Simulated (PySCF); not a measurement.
# C5H9FOS: a tour of settings

Which settings matter for C5H9FOS (`CC/C(=C/F)[S@@](C)=O`)?

The runs use PySCF 2.14.0, with density-fitted response routines of our own; the level of theory stands in each step. All values are computed, except where a source is named. Atoms count from 0, in the outputs and in this text.

## (1) The molecule as given

17 atoms, charge 0, multiplicity 1; geometry from: GFN2-xTB.

Bonds of the start (Å): C0–C1 1.53, C1–C2 1.49, C2–C3 1.32, C3–F4 1.35, C2–S5 1.85, S5–C6 1.85, S5–O7 1.46, C0–H8 1.09, C0–H9 1.09, C0–H10 1.09, C1–H11 1.09, C1–H12 1.09, C3–H13 1.08, C6–H14 1.08, C6–H15 1.08, C6–H16 1.09.

## (2) Nuclear shieldings: PBE0/pcSseg-1

Job settings and geometry (Å):

```
{"job": {"kind": "nmr", "xc": "PBE0", "basis": "pcSseg-1"}, "charge": 0, "multiplicity": 1}
C     -1.691944    -1.069290    -0.333755
C     -0.895567    -0.034509    -1.128802
C     -0.045962     0.823078    -0.254683
C     -0.491042     1.720597     0.603833
F      0.349838     2.450642     1.364179
S      1.780824     0.644745    -0.463759
C      1.975095    -0.425442     1.033289
O      1.946159    -0.244090    -1.612225
H     -1.028573    -1.713452     0.237824
H     -2.268846    -1.690749    -1.013461
H     -2.376429    -0.582165     0.356420
H     -0.224587    -0.543425    -1.827527
H     -1.583295     0.585848    -1.707731
H     -1.525466     1.958829     0.810429
H      1.683415     0.148884     1.904186
H      1.366869    -1.316002     0.923740
H      3.022512    -0.701471     1.098133
```

Level: GIAO PBE0/pcSseg-1 NMR shielding, non-relativistic, gas phase.

The run is started by

```sh
$ OMP_NUM_THREADS=1 python probes_run.py task.json out
```

The driver reads the jobs from task.json and runs them one after another.

The program printed:

```text
coarse grid: 14808 points
cycle   1  E = -768.2767234558  dE =  1.224e+00  |g| = 9.565e-01  |ddm| = 3.834e+00
cycle   2  E = -767.5593164663  dE =  7.174e-01  |g| = 2.090e+00  |ddm| = 4.141e+00
cycle   3  E = -768.4325604786  dE = -8.732e-01  |g| = 2.958e-01  |ddm| = 3.598e+00
cycle   4  E = -768.4495993271  dE = -1.704e-02  |g| = 1.164e-01  |ddm| = 4.202e-01
cycle   5  E = -768.4521314563  dE = -2.532e-03  |g| = 3.650e-02  |ddm| = 1.212e-01
cycle   6  E = -768.4524295619  dE = -2.981e-04  |g| = 1.235e-02  |ddm| = 4.423e-02
cycle   7  E = -768.4524630697  dE = -3.351e-05  |g| = 3.130e-03  |ddm| = 1.339e-02
cycle   8  E = -768.4524650296  dE = -1.960e-06  |g| = 9.050e-04  |ddm| = 3.653e-03
final grid: 138952 points
cycle   9  E = -768.5185105623  dE = -2.825e-05  |g| = 1.237e-02  |ddm| = 3.117e-02
cycle  10  E = -768.5184543920  dE =  5.617e-05  |g| = 2.044e-02  |ddm| = 3.360e-02
cycle  11  E = -768.5185432479  dE = -8.886e-05  |g| = 3.345e-03  |ddm| = 2.455e-02
cycle  12  E = -768.5185454249  dE = -2.177e-06  |g| = 3.432e-04  |ddm| = 3.349e-03
cycle  13  E = -768.5185454454  dE = -2.047e-08  |g| = 1.482e-04  |ddm| = 4.525e-04
cycle  14  E = -768.5185454486  dE = -3.206e-09  |g| = 4.021e-05  |ddm| = 1.409e-04
cycle  15  E = -768.5185454490  dE = -3.226e-10  |g| = 1.006e-05  |ddm| = 5.720e-05
converged SCF energy = -768.5185454490

GIAO shielding tensors (ppm)
atom      isotropic    diamagn.    paramagn.     s11        s22        s33       span
  0 C      165.568     248.224     -82.655    148.595    162.532    185.578     36.982
  1 C      175.013     245.774     -70.761    155.239    177.877    191.923     36.684
  2 C       38.719     268.233    -229.514    -47.979     50.257    113.880    161.859
  3 C       31.050     249.246    -218.195    -57.452     74.432     76.171    133.623
  4 F      294.031     472.915    -178.884    197.747    261.237    423.110    225.363
  5 S      207.308    1052.865    -845.557     55.223    141.877    424.825    369.602
  6 C      138.105     254.352    -116.247    104.553    126.775    182.988     78.435
  7 O      292.619     397.919    -105.300     77.625    307.889    492.343    414.719
  8 H       30.606      31.482      -0.876     26.284     30.099     35.433      9.149
  9 H       30.319      28.938       1.381     25.658     27.316     37.982     12.323
 10 H       30.727      31.104      -0.377     26.567     29.268     36.347      9.780
 11 H       28.642      31.113      -2.471     24.040     27.729     34.158     10.118
 12 H       29.920      30.275      -0.355     24.265     27.877     37.618     13.353
 13 H       24.664      31.295      -6.631     20.840     24.718     28.433      7.593
 14 H       29.666      31.490      -1.824     26.099     28.512     34.386      8.287
 15 H       29.217      32.281      -3.064     25.454     29.781     32.416      6.961
 16 H       29.173      28.990       0.183     26.124     26.615     34.781      8.657
```

Wall time 29 s (1 thread of AMD EPYC 7R43, shared host); peak memory 0.88 GiB.

The references, computed at this level on geometries of the same kind, shield at (ppm): ¹H TMS 31.72, ¹³C TMS 186.9, ¹⁹F CFCl3 170.9, ¹⁷O H2O 336.1, ³³S CS2 504. Their shielding less the atom's gives the shift. The references are single molecules in the gas phase, so shifts against H2O, NH3, PH3, H3PO4 or CFCl3 are not on the usual liquid scales and can be off by tens of ppm. Atoms listed in one row are averaged.

| atoms | environment | σ (ppm) | δ (ppm) | δ scaled to CDCl3 |
| --- | --- | --- | --- | --- |
| C3 | alkene CH | 31.1 | 155.9 | 150.2 |
| C2 | fully substituted alkene carbon | 38.7 | 148.2 | 138.3 |
| C6 | methyl carbon bonded to S | 138.1 | 48.8 | 41.3 |
| C0 | methyl carbon | 165.6 | 21.4 | 18.9 |
| C1 | allylic sp3 CH2 | 175.0 | 11.9 | 9.7 |
| H13 | hydrogen on an alkene CH | 24.66 | 7.05 | 6.76 |
| H11 | hydrogen on an allylic sp3 CH2 | 28.64 | 3.07 | 3.00 |
| H14, H15, H16 | hydrogen on a methyl carbon bonded to S | 29.35 | 2.37 | 2.34 |
| H12 | hydrogen on an allylic sp3 CH2 | 29.92 | 1.80 | 1.80 |
| H8, H9, H10 | hydrogen on a methyl carbon | 30.55 | 1.17 | 1.21 |
| F4 | vinylic fluorine | 294.0 | -123.1 | – |
| S5 | sulfoxide sulfur | 207 | 296 | – |
| O7 | S=O oxygen | 292.6 | 43.5 | – |

The scaled column applies a straight-line fit of computed shieldings to shifts measured in CDCl3, with any fitted terms for Cl, Br or S neighbours, and one for carbons that bear F (root-mean-square error 0.16 ppm for H, 1.9 ppm for C).

Charges from the same density, by scheme (e):

| atoms | Mulliken | IAO | Hirshfeld | ESP fit |
| --- | --- | --- | --- | --- |
| C0 | -0.27 | -0.41 | -0.11 | -0.34 |
| C1 | -0.14 | -0.27 | -0.07 | 0.47 |
| C2 | -0.59 | -0.21 | -0.04 | -0.27 |
| C3 | 0.39 | 0.13 | 0.03 | 0.01 |
| F4 | -0.28 | -0.27 | -0.08 | -0.14 |
| S5 | 0.70 | 1.11 | 0.34 | 0.34 |
| C6 | -0.39 | -0.57 | -0.13 | -0.47 |
| O7 | -0.61 | -0.89 | -0.34 | -0.42 |

Mayer bond orders: C0–C1 1.05, C1–C2 1.01, C2–C3 1.77, C3–F4 0.94, C2–S5 0.87, S5–C6 0.88, S5–O7 1.53.

## (3) Excited states and response: PBE0/def2-SVPD

Same as in step 2 but for these lines:

```diff
@@ -1,2 +1,2 @@
-{"job": {"kind": "nmr", "xc": "PBE0", "basis": "pcSseg-1"}, "charge": 0, "multiplicity": 1}
+{"job": {"kind": "uv", "xc": "PBE0", "basis": "def2-SVPD", "nstates": 6, "ntriplets": 2}, "charge": 0, "multiplicity": 1}
 C     -1.691944    -1.069290    -0.333755
```

Level: TDDFT PBE0/def2-SVPD, vertical, gas phase, core orbitals frozen in the response.

The program printed:

```text
coarse grid: 14808 points
cycle   1  E = -767.9476537209  dE =  1.154e+00  |g| = 8.995e-01  |ddm| = 6.648e+00
cycle   2  E = -767.2602889973  dE =  6.874e-01  |g| = 2.016e+00  |ddm| = 3.595e+00
cycle   3  E = -768.0980527313  dE = -8.378e-01  |g| = 2.628e-01  |ddm| = 2.858e+00
cycle   4  E = -768.1116564220  dE = -1.360e-02  |g| = 1.086e-01  |ddm| = 5.496e-01
cycle   5  E = -768.1140200500  dE = -2.364e-03  |g| = 3.270e-02  |ddm| = 1.953e-01
cycle   6  E = -768.1142693302  dE = -2.493e-04  |g| = 1.027e-02  |ddm| = 7.577e-02
cycle   7  E = -768.1142933862  dE = -2.406e-05  |g| = 2.708e-03  |ddm| = 1.920e-02
cycle   8  E = -768.1142949030  dE = -1.517e-06  |g| = 7.535e-04  |ddm| = 5.117e-03
final grid: 138952 points
cycle   9  E = -768.2067488430  dE = -3.339e-05  |g| = 1.158e-02  |ddm| = 1.515e-01
cycle  10  E = -768.2066996593  dE =  4.918e-05  |g| = 1.880e-02  |ddm| = 4.526e-02
cycle  11  E = -768.2067789161  dE = -7.926e-05  |g| = 3.234e-03  |ddm| = 2.858e-02
cycle  12  E = -768.2067810590  dE = -2.143e-06  |g| = 3.636e-04  |ddm| = 4.349e-03
cycle  13  E = -768.2067810852  dE = -2.627e-08  |g| = 1.398e-04  |ddm| = 9.691e-04
cycle  14  E = -768.2067810883  dE = -3.027e-09  |g| = 4.562e-05  |ddm| = 2.051e-04
cycle  15  E = -768.2067810887  dE = -4.356e-10  |g| = 1.301e-05  |ddm| = 1.214e-04
converged SCF energy = -768.2067810887

Static polarisability (au): isotropic 85.927, principal 75.381 88.263 94.139

Singlet excitations
state   eV       nm        f      main configurations
  1   5.0779    244.2   0.04137   H->L 0.93
  2   5.9232    209.3   0.01651   H->L+1 0.81
  3   6.1667    201.1   0.01171   H->L+2 0.81
  4   6.2299    199.0   0.00740   H-2->L 0.53, H-1->L 0.37
  5   6.5508    189.3   0.02012   H->L+4 0.69, H->L+5 0.10
  6   6.6224    187.2   0.10755   H-1->L 0.44, H-2->L 0.32

Triplet excitations (Tamm-Dancoff, eV): 3.9575 4.8219
```

Wall time 43 s (1 thread of AMD EPYC 7R43, shared host); peak memory 0.99 GiB.

Frontier orbitals and where they lie:

| orbital | eV | atoms |
| --- | --- | --- |
| HOMO−3 | -9.83 | C1 24 %, C0 19 %, H11 12 % |
| HOMO−2 | -8.23 | O7 55 %, C2 12 %, S5 10 % |
| HOMO−1 | -7.92 | C2 27 %, C3 20 %, O7 16 % |
| HOMO | -6.87 | O7 40 %, S5 27 %, C6 9 % |
| LUMO | -0.63 | C3 28 %, C2 25 %, S5 12 % |
| LUMO+1 | 0.36 | S5 27 %, C3 14 %, C2 10 % |
| LUMO+2 | 0.63 | S5 41 %, O7 8 %, C2 7 % |

With each of the 6 states as a Gaussian band of 0.4 eV half-width at 1/e, the curve within the window shown has maxima at 244 nm (ε 1,700), 188 nm (ε 5,500) L/(mol cm). Beyond the last state computed it falls off for lack of states. The curve at chosen wavelengths:

(nm, ε (L/mol/cm)): (179, 2855), (183, 4497), (187, 5409), (191, 5221), (195, 4284), (198, 3460), (202, 2522), (206, 1848), (210, 1375), (214, 1035), (218, 819), (222, 750), (226, 836), (229, 984), (233, 1241), (237, 1488), (241, 1648), (245, 1678), (249, 1575), (253, 1371), (257, 1114), (260, 915), (264, 668), (268, 463), (272, 306), (276, 194)

Further results of this job:

| property | computed |
| --- | --- |
| dipole moment (D) | 3.30 |
| polarisability (Å³) | 12.73 |
| HOMO–LUMO gap (eV) | 6.24 |
| −ε(HOMO) (eV) | 6.87 |

## (4) Shielding tensors: HCTH407/6-311G**

Same as in step 3 but for these lines:

```diff
@@ -1,2 +1,2 @@
-{"job": {"kind": "uv", "xc": "PBE0", "basis": "def2-SVPD", "nstates": 6, "ntriplets": 2}, "charge": 0, "multiplicity": 1}
+{"job": {"kind": "nmr", "xc": "HCTH407", "basis": "6-311G**", "pop": false, "scf": {"guess": "atom"}}, "charge": 0, "multiplicity": 1}
 C     -1.691944    -1.069290    -0.333755
```

With the program's defaults for keys left out, this is: GIAO HCTH407/6-311G** NMR shielding, non-relativistic, gas phase.

The program printed:

```text
final grid: 138952 points
cycle   1  E = -768.5631949566  dE =  2.111e+00  |g| = 1.720e+00  |ddm| = 3.702e+00
cycle   2  E = -766.2892808077  dE =  2.274e+00  |g| = 3.419e+00  |ddm| = 7.410e+00
cycle   3  E = -768.9834129763  dE = -2.694e+00  |g| = 1.042e+00  |ddm| = 7.113e+00
cycle   4  E = -769.2286267561  dE = -2.452e-01  |g| = 2.631e-01  |ddm| = 1.385e+00
cycle   5  E = -769.2370298720  dE = -8.403e-03  |g| = 1.634e-01  |ddm| = 4.210e-01
cycle   6  E = -769.2420178553  dE = -4.988e-03  |g| = 8.073e-02  |ddm| = 2.182e-01
cycle   7  E = -769.2434464111  dE = -1.429e-03  |g| = 1.823e-02  |ddm| = 7.584e-02
cycle   8  E = -769.2435318892  dE = -8.548e-05  |g| = 5.644e-03  |ddm| = 2.666e-02
cycle   9  E = -769.2435381014  dE = -6.212e-06  |g| = 1.772e-03  |ddm| = 6.477e-03
cycle  10  E = -769.2435386203  dE = -5.189e-07  |g| = 7.121e-04  |ddm| = 1.993e-03
cycle  11  E = -769.2435387158  dE = -9.552e-08  |g| = 2.321e-04  |ddm| = 8.465e-04
cycle  12  E = -769.2435387276  dE = -1.176e-08  |g| = 7.027e-05  |ddm| = 2.389e-04
cycle  13  E = -769.2435387281  dE = -5.020e-10  |g| = 5.251e-05  |ddm| = 1.133e-04
cycle  14  E = -769.2435387288  dE = -6.958e-10  |g| = 4.368e-06  |ddm| = 5.360e-05
converged SCF energy = -769.2435387288

GIAO shielding tensors (ppm)
atom      isotropic    diamagn.    paramagn.     s11        s22        s33       span
  0 C      166.044     245.424     -79.380    149.419    161.320    187.393     37.974
  1 C      172.583     243.630     -71.047    151.553    175.534    190.662     39.110
  2 C       45.570     265.173    -219.603    -31.562     54.244    114.029    145.591
  3 C       39.307     251.996    -212.689    -35.320     75.886     77.355    112.676
  4 F      279.625     469.024    -189.399    178.081    241.453    419.342    241.261
  5 S      192.957    1051.710    -858.753     34.617    121.106    423.150    388.533
  6 C      140.160     254.655    -114.495    109.067    125.951    185.463     76.395
  7 O      268.679     391.657    -122.977     55.017    290.639    460.382    405.366
  8 H       31.022      31.331      -0.309     26.987     30.543     35.538      8.551
  9 H       30.659      29.405       1.254     26.347     28.020     37.611     11.264
 10 H       31.090      31.077       0.013     27.316     29.720     36.233      8.917
 11 H       28.983      30.673      -1.690     24.882     28.204     33.864      8.982
 12 H       30.210      30.409      -0.199     24.761     28.483     37.386     12.625
 13 H       25.042      31.280      -6.239     21.373     25.060     28.693      7.320
 14 H       29.859      32.254      -2.395     26.356     29.026     34.194      7.838
 15 H       29.870      32.900      -3.030     26.105     30.818     32.687      6.582
 16 H       29.736      30.294      -0.558     26.816     27.664     34.728      7.913
```

It took 49 s on 1 thread of AMD EPYC 7R43, shared host; peak memory 0.73 GiB.

In short: δ C3 147.9, C2 141.7, C6 47.1, C0 21.2, H13 7.01, H11 3.07 ppm.

## (5) NMR shieldings: HSE06/6-31G*

Same as in step 4 but for these lines:

```diff
@@ -1,2 +1,2 @@
-{"job": {"kind": "nmr", "xc": "HCTH407", "basis": "6-311G**", "pop": false, "scf": {"guess": "atom"}}, "charge": 0, "multiplicity": 1}
+{"job": {"kind": "nmr", "xc": "HSE06", "basis": "6-31G*", "pop": true, "scf": {"conv": 1e-06, "level_shift": 0.1}}, "charge": 0, "multiplicity": 1}
 C     -1.691944    -1.069290    -0.333755
```

With the program's defaults for keys left out, this is: GIAO HSE06/6-31G* NMR shielding, non-relativistic, gas phase.

The program printed:

```text
final grid: 138952 points
cycle   1  E = -768.4106588299  dE =  1.191e+00  |g| = 9.532e-01  |ddm| = 3.956e+00
cycle   2  E = -767.9750108406  dE =  4.356e-01  |g| = 1.761e+00  |ddm| = 3.440e+00
cycle   3  E = -768.5853230285  dE = -6.103e-01  |g| = 2.204e-01  |ddm| = 2.177e+00
cycle   4  E = -768.5956574007  dE = -1.033e-02  |g| = 7.438e-02  |ddm| = 2.919e-01
cycle   5  E = -768.5968433623  dE = -1.186e-03  |g| = 1.687e-02  |ddm| = 8.840e-02
cycle   6  E = -768.5969046941  dE = -6.133e-05  |g| = 7.170e-03  |ddm| = 2.210e-02
cycle   7  E = -768.5969145408  dE = -9.847e-06  |g| = 2.750e-03  |ddm| = 8.216e-03
cycle   8  E = -768.5969162446  dE = -1.704e-06  |g| = 6.111e-04  |ddm| = 3.550e-03
cycle   9  E = -768.5969163957  dE = -1.511e-07  |g| = 1.611e-04  |ddm| = 9.653e-04
level shift removed, Fock matrix diagonalised once more
converged SCF energy = -768.5969163957

GIAO shielding tensors (ppm)
atom      isotropic    diamagn.    paramagn.     s11        s22        s33       span
  0 C      175.633     248.229     -72.597    160.627    172.753    193.517     32.890
  1 C      184.307     246.058     -61.750    166.312    186.360    200.250     33.938
  2 C       60.252     262.114    -201.861    -16.312     70.983    126.085    142.396
  3 C       53.332     254.105    -200.772    -24.909     91.216     93.689    118.598
  4 F      306.581     471.043    -164.461    212.105    274.526    433.113    221.008
  5 S      260.422    1052.157    -791.735    115.850    191.868    473.548    357.699
  6 C      151.452     257.820    -106.369    119.531    142.015    192.809     73.278
  7 O      305.137     394.669     -89.532     96.332    324.138    494.942    398.611
  8 H       31.221      31.402      -0.182     26.848     30.922     35.892      9.043
  9 H       31.028      29.975       1.054     26.512     28.365     38.208     11.695
 10 H       31.304      31.368      -0.063     27.212     30.029     36.672      9.460
 11 H       29.572      30.482      -0.909     25.327     28.923     34.467      9.140
 12 H       30.541      30.240       0.301     25.060     28.681     37.883     12.824
 13 H       25.469      30.523      -5.054     21.556     25.881     28.969      7.413
 14 H       30.455      32.117      -1.662     26.833     29.665     34.865      8.032
 15 H       30.130      32.873      -2.742     26.272     30.939     33.180      6.908
 16 H       30.190      30.163       0.027     27.175     27.947     35.449      8.275
```

Run time: 35 s. Hardware: 1 thread of AMD EPYC 7R43, shared host; peak memory 0.85 GiB.

Key values: δ C3 142.5, C2 135.5, C6 44.3, C0 20.2, H13 6.94, H11 2.84 ppm.

[end of part 1 of 2]
